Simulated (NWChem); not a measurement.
|  | SMILES | formula | geometry optimised at |
|---|---|---|---|
| A | CB(S)S | CH5BS2 | B3LYP/6-31G* (spherical d) |
| B | C=C=CBr | C3H3Br | PBE-D3(BJ)/def2-SVP |
| C | C=C(F)B(N)O | C2H5BFNO | PBE0/def2-SVP |
| D | Cl[Si]Br | SiBrCl, singlet | B3LYP/6-31G* (spherical d) |

Task: Rank by dipole moment, lowest first, as NWChem gives it at Hartree-Fock/6-31G*. Flexible species stand in one conformer each, which need not be the lowest.

Result: A (0.64 D), D (1.74 D), B (2.05 D), C (2.83 D)
